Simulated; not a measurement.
**LuBe3: one candidate of a structure search**

Aim: relax a trial structure of LuBe3 and see where it ends.

Computed with an electronic-structure code (DFT PBE, scalar-relativistic, plane waves, PAW, unless a step's input says otherwise).

2 further runs of the same task are left out: 1 that didn't finish, 1 set aside as unsound or not needed.

## 1. Starting point

It takes space group I4/mmm (No. 139, tetragonal). The conventional cell has a = 4.215 Å, b = 4.215 Å, c = 5.409 Å, α = 90.00°, β = 90.00°, γ = 90.00°. Lu (site symmetry 4/mmm) is surrounded by 10 Be at 2.50 to 2.70 Å. Around Be (site symmetry -4m2) lie 4 Lu at 2.50 Å and 6 Be at 2.50 to 2.70 Å. Be (site symmetry 4/mmm) has 8 Be at 2.50 Å and 2 Lu at 2.70 Å in its first shell of neighbours.

Coordinates:

```
CELL_PARAMETERS angstrom
-2.10744 2.10744 2.70445
2.10744 -2.10744 2.70445
2.10744 2.10744 -2.70445
ATOMIC_POSITIONS crystal
Lu 0.50000 0.50000 0.00000
Be 0.75000 0.25000 0.50000
Be 0.25000 0.75000 0.50000
Be 0.00000 0.00000 0.00000
```

The cell is invented: random cell by space group and Wyckoff sites (I4/mmm, No. 139). Lengths come from tabulated atomic sizes and are only a guess.

## 2. The guess as it stands, on a coarse mesh

input.yaml

```yaml
crystal:
  lattice:
    - [-2.10744118, 2.10744118, 2.70444682]
    - [2.10744118, -2.10744118, 2.70444682]
    - [2.10744118, 2.10744118, -2.70444682]
  atoms:
    - { symbol: Lu, position: [0.5, 0.5, 0.0] }
    - { symbol: Be, position: [0.75, 0.25, 0.5] }
    - { symbol: Be, position: [0.25, 0.75, 0.5] }
    - { symbol: Be, position: [0.0, 0.0, 0.0] }
basis:
  ecutwfc: 420
kpoints:
  mp_grid: { grid: [6, 6, 6] }
hamiltonian:
  xc: pbe
scf:
  occupations: { method: gaussian, width: 0.1 }
  lower_state_search: "off"
output:
  forces: true
  stress: true
  eigenvalues: true
```

Launch:

```console
$ dft run input.yaml --threads 1 --pin off --max-ram 2560MiB --backend cpu --events-out ev --progress --plain --runs-dir out
```

What it wrote, cut to the lines that bear on the results:

```text
[...]
SCF converged after 8 iterations
Free energy (F): -15009.975848 eV
[...]
E sigma→0 (E₀):  -15009.973067 eV
Entropy (-TS):   -0.005563 eV (-1.391 meV/atom)
Fermi energy:    12.021666 eV
[...]
--- Forces (eV/Å), atoms counted from 1 ---
  atom   1  Lu     0.00000000     0.00000000    -0.00000000
  atom   2  Be     0.00000000     0.00000000     0.00000000
  atom   3  Be     0.00000000    -0.00000000     0.00000000
  atom   4  Be     0.00000000     0.00000000    -0.00000000
[...]
--- Stress (GPa, compression-positive) ---
        1.126719       0.000000       0.000000
        0.000000       1.126719       0.000000
        0.000000      -0.000000      15.256450
  P = ⅓ Tr σ = 5.8366 GPa (58.366 kbar)
--- Band table (eV; the first three rows and the last of 30) ---
  k-point 0: bands = ["-43.1979", "-14.0067", "-14.0067", "-13.9429", "3.3273", "7.7820", "7.7946", "7.7946", "7.8295", "7.8784", "7.8784", "7.8874", "10.2774", "10.4139", "10.4139", "14.0188", "14.0188", "14.0929", "14.7369", "14.9145"]
[...]
```

It took 5.2 s on 1 thread of Intel Xeon at 2.50GHz (Skylake/Cascade Lake), shared host; peak memory 0.35 GiB.

The probe gives pressure 5.8 GPa, largest force 0.00 eV/Å, gap on this mesh none (metal). A guess like this is first relaxed loosely on the coarse mesh.

## 3. Rough relaxation on the coarse mesh

input.yaml, as its differences from that of step 2:

```diff
@@ -23 +23,6 @@
   eigenvalues: true
+relax:
+  adjacent_minimum: "off"
+  f_tol: 0.04
+  max_steps: 70
+  cell: { stress_tol: 0.4 }
```

Launch:

```console
$ dft run input.yaml --threads 1 --pin off --max-ram 2560MiB --backend cpu --events-out ev --progress --plain --runs-dir out
```

What it wrote:

```text
Warning: RAYON_NUM_THREADS=1 ignored (pool sized by the plan → 1); use --threads N
Engine: dft, x86_64-unknown-linux-gnu
Pseudopotentials: kind: paw
Pseudopotential: Lu, paw, valence charge 25, recommended cutoff 420 eV (normal), Lu.paw
Pseudopotential: Be, paw, valence charge 2, recommended cutoff 420 eV (normal), Be.paw
Functional definition: PBE
  parameter kappa = 0.804
  parameter beta = 0.06672455060314922
  exchange = pbe_x(kappa = kappa, mu = beta*pi^2/3)
  correlation = pbe_c(beta = beta)
Crystal: 4 atoms, lattice volume = 48.045 Å³
Basis set: ecut = 420 eV, 917 PW (Γ), exchange–correlation on 54×54×54 points (8 copies of the dense FFT grid, shifted against one another)
Bands: 20, of which v1, the nominal top of the filled ones, is band 16 counted from 1 (15 counted from 0)
Symmetry: 16 space group operations
Space group: I4/mmm (ITA 139), of the structure as read, at distance tolerance 3.6e-5 Å
k-points: 30 of 216
Non-local potential: Lu, projectors of the file, l = 0: 3, l = 1: 2, l = 2: 2, l = 3: 3
Non-local potential: Be, projectors of the file, l = 0: 2, l = 1: 2, l = 2: 1
PAW form: soft (Blöchl's): semilocal exchange-correlation on the pseudo side does not see the compensation charge
PAW one-centre angular grid: Lu, 590 points (default); XC on 64 Gauss nodes
PAW one-centre angular grid: Be, 110 points (default); XC on 64 Gauss nodes
Initial density: superposition of atomic densities (neutral atoms: chi_scale 0, normalization atom), corrected by the library's trained network
Initial wavefunctions: pseudopotential atomic-orbital guess
Functional: x = pbe(κ = 0.804, μ = 0.2195149727645171), c = pbe(β = 0.06672455060314922)
SCF iter   1: F=—  HF=-15009.979355 eV  |F-HF|=—  |Δ(HF+E_count)|=         —  Δρ=2.73e-3  dr2=5.47e-3  ethr=1.77e-3  ⟨swp⟩=6.3  Hψ=3393  notcnv=0
preconditioner: auto → Kerker (q_TF=auto, 2.536 Å⁻¹)  [metal: Δε(μ)=0.055 eV  Ē_g=11.483 eV  σ=0.100 eV  W_gap=0.30  n_scr=14 (ndim 8)  ℏωp=28.8 eV  f_vac=0.000  D(μ)=1.11/eV (n_scr^D=8)]
SCF iter   2: F=—  HF=-15009.976350 eV  |F-HF|=—  |Δ(HF+E_count)|=   3.00e-3  Δρ=1.67e-3  dr2=2.20e-3  ethr=1.77e-5  ⟨swp⟩=2.1  Hψ=1338  notcnv=0  defer=1
SCF iter   3: F=—  HF=-15009.976313 eV  |F-HF|=—  |Δ(HF+E_count)|=   3.78e-5  Δρ=1.24e-3  dr2=5.08e-4  ethr=7.10e-6  ⟨swp⟩=2.6  Hψ=1214  notcnv=0  defer=1
SCF iter   4: F=—  HF=-15009.975842 eV  |F-HF|=—  |Δ(HF+E_count)|=   4.71e-4  Δρ=2.14e-4  dr2=2.33e-5  ethr=1.64e-6  ⟨swp⟩=3.6  Hψ=1468  notcnv=0  defer=1
SCF iter   5: F=—  HF=-15009.975850 eV  |F-HF|=—  |Δ(HF+E_count)|=   8.62e-6  Δρ=9.84e-5  dr2=4.42e-6  ethr=7.51e-8  ⟨swp⟩=2.6  Hψ=1058  notcnv=0  defer=1
SCF iter   6: F=—  HF=-15009.975848 eV  |F-HF|=—  |Δ(HF+E_count)|=   2.54e-6  Δρ=2.25e-5  dr2=1.15e-7  ethr=1.42e-8  ⟨swp⟩=2.1  Hψ=1000  notcnv=0  defer=1
SCF iter   7: F=—  HF=-15009.975848 eV  |F-HF|=—  |Δ(HF+E_count)|=   2.76e-7  Δρ=6.24e-6  dr2=2.34e-8  ethr=3.23e-10  ⟨swp⟩=9.1  Hψ=3739  notcnv=0
SCF iter   8: F=-15009.975848 eV  HF=-15009.975848 eV  |F-HF|=1.28e-9  |Δ(HF+E_count)|=   2.15e-8  Δρ=2.28e-6  dr2=2.34e-9  ethr=7.56e-11  ⟨swp⟩=5.6  Hψ=2661  notcnv=0
SCF 1 converged in 8 iterations: F = -15009.975848 eV  dr2 = 2.34e-9
relax step   1: F+E_penalty+E_count = -15009.97584817 eV  Δ(F+E_penalty+E_count) = +0.000e0 eV  max|allowed force component| = 7.593e-29 eV/Å  Δτ_max = 0.0000 Å  P = +5.837 GPa  Ω = 48.045 Å³  (8 SCF iters, dr2 threshold 1.00e-7 eV, accepted)
Crystal: 4 atoms, lattice volume = 50.080 Å³
Basis set: ecut = 420 eV, 941 PW (Γ), exchange–correlation on 54×54×54 points (8 copies of the dense FFT grid, shifted against one another)
Initial density: handed on by an earlier stage of this run
Initial wavefunctions: those handed on with the density
iter 1 solved again at ethr=3.80e-5 eV; its pass at ethr=3.10e-3 eV (dr2=1.18e-2 eV) is discarded
SCF iter   1: F=—  HF=-15010.119133 eV  |F-HF|=—  |Δ(HF+E_count)|=         —  Δρ=4.21e-3  dr2=1.09e-2  ethr=3.80e-5  ⟨swp⟩=2.1  Hψ=5252  notcnv=0
preconditioner: auto → Kerker (q_TF=auto, 2.519 Å⁻¹)  [metal: Δε(μ)=0.081 eV  Ē_g=11.552 eV  σ=0.100 eV  W_gap=0.41  n_scr=14 (ndim 8)  ℏωp=28.3 eV  f_vac=0.000  D(μ)=0.92/eV (n_scr^D=0)]
SCF iter   2: F=—  HF=-15010.116902 eV  |F-HF|=—  |Δ(HF+E_count)|=   2.23e-3  Δρ=1.92e-3  dr2=2.71e-3  ethr=3.51e-5  ⟨swp⟩=3.4  Hψ=1314  notcnv=0
SCF iter   3: F=—  HF=-15010.115789 eV  |F-HF|=—  |Δ(HF+E_count)|=   1.11e-3  Δρ=1.74e-3  dr2=2.10e-3  ethr=8.74e-6  ⟨swp⟩=3.4  Hψ=1529  notcnv=0  defer=2
SCF iter   4: F=—  HF=-15010.115064 eV  |F-HF|=—  |Δ(HF+E_count)|=   7.25e-4  Δρ=4.60e-4  dr2=8.41e-5  ethr=6.78e-6  ⟨swp⟩=2.4  Hψ=1328  notcnv=0  defer=2
SCF iter   5: F=—  HF=-15010.115066 eV  |F-HF|=—  |Δ(HF+E_count)|=   2.32e-6  Δρ=1.01e-4  dr2=5.33e-6  ethr=2.71e-7  ⟨swp⟩=3.0  Hψ=1070  notcnv=0  defer=2
SCF iter   6: F=—  HF=-15010.115070 eV  |F-HF|=—  |Δ(HF+E_count)|=   3.97e-6  Δρ=2.55e-5  dr2=2.29e-7  ethr=1.29e-9  ⟨swp⟩=9.9  Hψ=5172  notcnv=0
SCF iter   7: F=-15010.115070 eV  HF=-15010.115070 eV  |F-HF|=6.75e-9  |Δ(HF+E_count)|=   4.26e-7  Δρ=7.33e-6  dr2=2.13e-8  ethr=7.40e-10  ⟨swp⟩=8.4  Hψ=3708  notcnv=0
SCF 2 converged in 7 iterations: F = -15010.115070 eV  dr2 = 2.13e-8
relax step   2: F+E_penalty+E_count = -15010.11507030 eV  Δ(F+E_penalty+E_count) = -1.392e-1 eV  max|allowed force component| = 9.442e-30 eV/Å  Δτ_max = 0.0000 Å  P = +1.120 GPa  Ω = 50.080 Å³  energy of the carried Pulay correction = -5.878e-4 eV  (7 SCF iters, dr2 threshold 4.00e-7 eV, accepted)
Crystal: 4 atoms, lattice volume = 50.586 Å³
Basis set: ecut = 420 eV, 957 PW (Γ), exchange–correlation on 54×54×54 points (8 copies of the dense FFT grid, shifted against one another)
iter 1 solved again at ethr=7.97e-6 eV; its pass at ethr=3.10e-3 eV (dr2=2.47e-3 eV) is discarded
SCF iter   1: F=—  HF=-15010.135378 eV  |F-HF|=—  |Δ(HF+E_count)|=         —  Δρ=1.47e-3  dr2=1.55e-3  ethr=7.97e-6  ⟨swp⟩=3.7  Hψ=5425  notcnv=0
preconditioner: auto → Kerker (q_TF=auto, 2.514 Å⁻¹)  [metal: Δε(μ)=0.023 eV  Ē_g=11.473 eV  σ=0.100 eV  W_gap=0.13  n_scr=14 (ndim 8)  ℏωp=28.1 eV  f_vac=0.000  D(μ)=1.06/eV (n_scr^D=8)]
SCF iter   2: F=—  HF=-15010.135056 eV  |F-HF|=—  |Δ(HF+E_count)|=   3.22e-4  Δρ=8.49e-4  dr2=5.71e-4  ethr=5.01e-6  ⟨swp⟩=3.0  Hψ=1291  notcnv=0
SCF iter   3: F=—  HF=-15010.134948 eV  |F-HF|=—  |Δ(HF+E_count)|=   1.08e-4  Δρ=6.51e-4  dr2=2.78e-4  ethr=1.84e-6  ⟨swp⟩=3.8  Hψ=1471  notcnv=0
SCF iter   4: F=—  HF=-15010.134817 eV  |F-HF|=—  |Δ(HF+E_count)|=   1.31e-4  Δρ=1.48e-4  dr2=7.49e-6  ethr=8.96e-7  ⟨swp⟩=3.7  Hψ=1584  notcnv=0
SCF iter   5: F=—  HF=-15010.134816 eV  |F-HF|=—  |Δ(HF+E_count)|=   1.48e-6  Δρ=2.73e-5  dr2=1.53e-7  ethr=1.29e-9  ⟨swp⟩=10.3  Hψ=5336  notcnv=0
SCF iter   6: F=-15010.134816 eV  HF=-15010.134816 eV  |F-HF|=4.44e-9  |Δ(HF+E_count)|=   3.18e-7  Δρ=1.11e-5  dr2=2.87e-8  ethr=4.95e-10  ⟨swp⟩=6.1  Hψ=2932  notcnv=0
SCF 3 converged in 6 iterations: F = -15010.134816 eV  dr2 = 2.87e-8
relax step   3: F+E_penalty+E_count = -15010.13481589 eV  Δ(F+E_penalty+E_count) = -1.975e-2 eV  max|allowed force component| = 2.840e-29 eV/Å  Δτ_max = 0.0000 Å  P = +0.058 GPa  Ω = 50.586 Å³  energy of the carried Pulay correction = -7.378e-4 eV  (6 SCF iters, dr2 threshold 4.00e-7 eV, accepted)
Crystal: 4 atoms, lattice volume = 50.589 Å³
Basis set: ecut = 420 eV, 965 PW (Γ), exchange–correlation on 54×54×54 points (8 copies of the dense FFT grid, shifted against one another)
iter 1 solved again at ethr=4.02e-6 eV; its pass at ethr=3.10e-3 eV (dr2=1.25e-3 eV) is discarded
SCF iter   1: F=—  HF=-15010.139054 eV  |F-HF|=—  |Δ(HF+E_count)|=         —  Δρ=8.62e-4  dr2=5.44e-4  ethr=4.02e-6  ⟨swp⟩=4.5  Hψ=5733  notcnv=0
preconditioner: auto → none  [insulator: Δε(μ)=0.168 eV  Ē_g=11.453 eV  σ=0.100 eV  W_gap=0.75  n_scr=14 (ndim 8)  ℏωp=28.1 eV  f_vac=0.000  D(μ)=0.94/eV (n_scr^D=0)  ε∞_Penn≈7.0]
SCF iter   2: F=—  HF=-15010.138872 eV  |F-HF|=—  |Δ(HF+E_count)|=   1.82e-4  Δρ=3.34e-4  dr2=4.57e-5  ethr=1.76e-6  ⟨swp⟩=2.3  Hψ=1050  notcnv=0
SCF iter   3: F=—  HF=-15010.138884 eV  |F-HF|=—  |Δ(HF+E_count)|=   1.18e-5  Δρ=1.52e-4  dr2=9.66e-6  ethr=1.47e-7  ⟨swp⟩=3.2  Hψ=1494  notcnv=0
SCF iter   4: F=—  HF=-15010.138877 eV  |F-HF|=—  |Δ(HF+E_count)|=   6.38e-6  Δρ=6.03e-5  dr2=8.74e-7  ethr=3.12e-8  ⟨swp⟩=3.2  Hψ=1524  notcnv=0
SCF iter   5: F=-15010.138877 eV  HF=-15010.138877 eV  |F-HF|=1.09e-8  |Δ(HF+E_count)|=   9.12e-8  Δρ=1.45e-5  dr2=4.02e-8  ethr=1.29e-9  ⟨swp⟩=10.6  Hψ=4426  notcnv=0
SCF 4 converged in 5 iterations: F = -15010.138877 eV  dr2 = 4.02e-8
relax step   4: F+E_penalty+E_count = -15010.13887746 eV  Δ(F+E_penalty+E_count) = -4.062e-3 eV  max|allowed force component| = 1.824e-30 eV/Å  Δτ_max = 0.0000 Å  P = +0.003 GPa  Ω = 50.589 Å³  energy of the carried Pulay correction = -7.484e-4 eV  (5 SCF iters, dr2 threshold 4.00e-7 eV, accepted)
Basis set: ecut = 420 eV, 965 PW (Γ), exchange–correlation on 60×60×60 points (8 copies of the dense FFT grid, shifted against one another)
Initial wavefunctions: pseudopotential atomic-orbital guess (no wavefunctions were taken with the density)
iter 1 solved again at ethr=2.82e-8 eV; its pass at ethr=3.10e-3 eV (dr2=8.74e-6 eV) is discarded
SCF iter   1: F=—  HF=-15010.140172 eV  |F-HF|=—  |Δ(HF+E_count)|=         —  Δρ=1.48e-4  dr2=1.01e-6  ethr=2.82e-8  ⟨swp⟩=5.4  Hψ=6123  notcnv=0
preconditioner: auto → none  [insulator: Δε(μ)=0.171 eV  Ē_g=11.452 eV  σ=0.100 eV  W_gap=0.76  n_scr=14 (ndim 8)  ℏωp=28.1 eV  f_vac=0.000  D(μ)=0.94/eV (n_scr^D=0)  ε∞_Penn≈7.0]
SCF iter   2: F=—  HF=-15010.140182 eV  |F-HF|=—  |Δ(HF+E_count)|=   9.68e-6  Δρ=8.39e-5  dr2=9.44e-7  ethr=3.26e-9  ⟨swp⟩=3.1  Hψ=1412  notcnv=0
SCF iter   3: F=—  HF=-15010.140182 eV  |F-HF|=—  |Δ(HF+E_count)|=   7.80e-7  Δρ=5.62e-5  dr2=2.06e-7  ethr=3.04e-9  ⟨swp⟩=3.2  Hψ=1318  notcnv=0
SCF iter   4: F=—  HF=-15010.140183 eV  |F-HF|=—  |Δ(HF+E_count)|=   1.04e-6  Δρ=1.97e-5  dr2=2.29e-8  ethr=6.65e-10  ⟨swp⟩=2.0  Hψ=1047  notcnv=0
SCF iter   5: F=-15010.140184 eV  HF=-15010.140184 eV  |F-HF|=3.38e-9  |Δ(HF+E_count)|=   1.39e-7  Δρ=3.38e-6  dr2=8.32e-10  ethr=8.26e-12  ⟨swp⟩=6.0  Hψ=3683  notcnv=0
SCF 5 converged in 5 iterations: F = -15010.140184 eV  dr2 = 8.32e-10
relax step   5: F+E_penalty+E_count = -15010.14018351 eV  Δ(F+E_penalty+E_count) = -1.306e-3 eV  max|allowed force component| = 1.886e-29 eV/Å  Δτ_max = 0.0000 Å  P = +0.021 GPa  Ω = 50.589 Å³  stress off target by 1.39e-1 GPa  SCF on the basis re-selected at this cell (its energy is not comparable with the rows above)  (5 SCF iters)
basis re-selected at this cell: Δ(F+E_penalty+E_count) = -1.306e-3 eV, ΔP = +0.018 GPa vs the last step (what re-selecting the basis moved, of the pressure what is left beyond the Pulay correction that the steps carried, after the strain that the cell walked since its last selection, with what the two solves' SCF thresholds leave and, on support functions, any second-order correction that the steps lacked; it is no measure of the basis error at this ecutwfc). The dense FFT grid was sized anew with the basis: this SCF ran on 30×30×30 points, the steps before it on 27×27×27, so part of this shift can come from that change (see relax.cell in the input reference). This SCF's stress stands 1.39e-1 GPa from its target on what of the cell is left free (relax.cell.stress_tol is 4.00e-1 GPa) and its largest allowed force component is 1.89e-29 eV/Å (relax.f_tol is 4.00e-2 eV/Å): within both
SCF converged after 5 iterations
Free energy (F): -15010.140184 eV
Harris-Foulkes:  -15010.140184 eV  (|F-HF|=3.38e-9)
Internal energy: -15010.135477 eV  (E = F + TS)
E sigma→0 (E₀):  -15010.137830 eV
Entropy (-TS):   -0.004707 eV (-1.177 meV/atom)
Fermi energy:    11.172998 eV
--- Per-component energies (eV) ---
  E_band       = -4.564177
  E_kinetic    = 482.231249
  E_local      = -7521.333336  (includes V_loc(G=0)·N_el)
  E_nonlocal   = 587.268600
  E_hartree    = 3210.755933
  E_xc         = -278.094378
  E_vxc        = -321.612732  (∫ρ·V_xc dr)
  E_paw        = -7552.559062  (= ΣΔE_a)
  E_vpaw       = 347.370346  (= ΣTr[D̂ρ^β])
  E_aug_tail   = 0.000027  (compensation charges beyond the density's cutoff)
  E_ewald      = -3938.404511
  E_smearing   = -0.004707  (= −TS)
  E_closure    = -0.000000  (closes the sum)
  Σ components = -15010.140184   (vs F -15010.140184, Δ=0.00e0)
--- Forces (eV/Å), atoms counted from 1 ---
  atom   1  Lu     0.00000000     0.00000000     0.00000000
  atom   2  Be     0.00000000     0.00000000     0.00000000
  atom   3  Be     0.00000000     0.00000000     0.00000000
  atom   4  Be    -0.00000000     0.00000000     0.00000000
  max |Σ_I F_I| component: 2.55e-29 eV/Å
--- Stress (GPa, compression-positive) ---
       -0.038747       0.000000      -0.000000
        0.000000      -0.038747      -0.000000
        0.000000      -0.000000       0.139480
  P = ⅓ Tr σ = 0.0207 GPa (0.207 kbar)
--- Band table (eV; the first three rows and the last of 30) ---
  k-point 0: bands = ["-43.9809", "-14.7495", "-14.7495", "-14.7481", "2.8366", "7.0287", "7.0570", "7.0570", "7.0576", "7.1194", "7.1194", "7.1195", "9.7642", "9.7662", "9.7662", "13.5729", "13.5729", "13.5891", "13.8292", "13.8455"]
  k-point 1: bands = ["-43.9801", "-14.7751", "-14.7608", "-14.7596", "3.3523", "7.0370", "7.0569", "7.0678", "7.0683", "7.1042", "7.1044", "7.1105", "9.4574", "9.6543", "9.6595", "10.7791", "14.1584", "14.6423", "14.6526", "16.1728"]
  k-point 2: bands = ["-43.9786", "-14.8256", "-14.7834", "-14.7824", "4.7237", "7.0565", "7.0589", "7.0687", "7.0691", "7.0923", "7.0927", "7.0937", "8.6579", "8.9572", "9.7387", "9.7467", "14.2094", "14.9287", "15.1938", "15.2173"]
  k-point 29: bands = ["-43.9779", "-14.8492", "-14.7953", "-14.7953", "5.9884", "7.0190", "7.0540", "7.0540", "7.0739", "7.0856", "7.1013", "7.1013", "7.5180", "8.7309", "9.9221", "9.9221", "12.9349", "14.3098", "14.3098", "15.4277"]
--- Relaxed structure (4 steps of the walk, 4 accepted, 1 SCFs on fresh bases) ---
  F+E_penalty+E_count = -15010.14018351 eV   max|allowed force component| = 1.886e-29 eV/Å   (the final SCF, on the basis selected at the relaxed cell)
  cell:  # Å, volume = 50.5888 Å³
    - [-2.0769389541382908, 2.0769389541382908, 2.931886200008465]
    - [2.0769389541382908, -2.0769389541382908, 2.931886200008465]
    - [2.0769389541382908, 2.0769389541382908, -2.931886200008465]
  atoms:
    - { symbol: Lu, position: [0.5, 0.5, -7.068223092053286e-35] }
    - { symbol: Be, position: [0.7499999999999999, 0.25000000000000006, 0.49999999999999994] }
    - { symbol: Be, position: [0.25000000000000006, 0.7499999999999999, 0.49999999999999994] }
    - { symbol: Be, position: [-1.421763006797727e-34, -2.228539985991688e-34, -9.352901263222026e-35] }
```

Run time: 26 s. Hardware: 1 thread of Intel Xeon at 2.50GHz (Skylake/Cascade Lake), shared host; peak memory 0.38 GiB.

The steps of the relaxation:

```csv
step,energy from step 1 (eV/cell),largest force component (eV/Å),pressure (GPa),volume (Å³)
1,0.0000,0.0000,5.84,48.05
2,-0.1392,0.0000,1.12,50.08
3,-0.1590,0.0000,0.06,50.59
4,-0.1630,0.0000,0.00,50.59
5,-0.1643,0.0000,0.02,50.59
```

Step 1 is the start. Step 5 repeats the geometry before it on a plane-wave basis chosen anew for that cell, so its energy need not be comparable with the rows above.

Lengths and angles in the start's conventional setting:

|  | before | after | change |
| --- | --- | --- | --- |
| a (Å) | 4.215 | 4.154 | -1.4 % |
| b (Å) | 4.215 | 4.154 | -1.4 % |
| c (Å) | 5.409 | 5.864 | +8.4 % |
| volume (Å³/atom) | 12.01 | 12.65 | +5.3 % |
| shortest distance (Å) | 2.504 | 2.542 | +1.5 % |
| space group (0.01 Å) | I4/mmm | I4/mmm | same |

Forces and stress were held to the start's 16 operations: a distortion of lower symmetry was not tested.

[end of part 1 of 2]
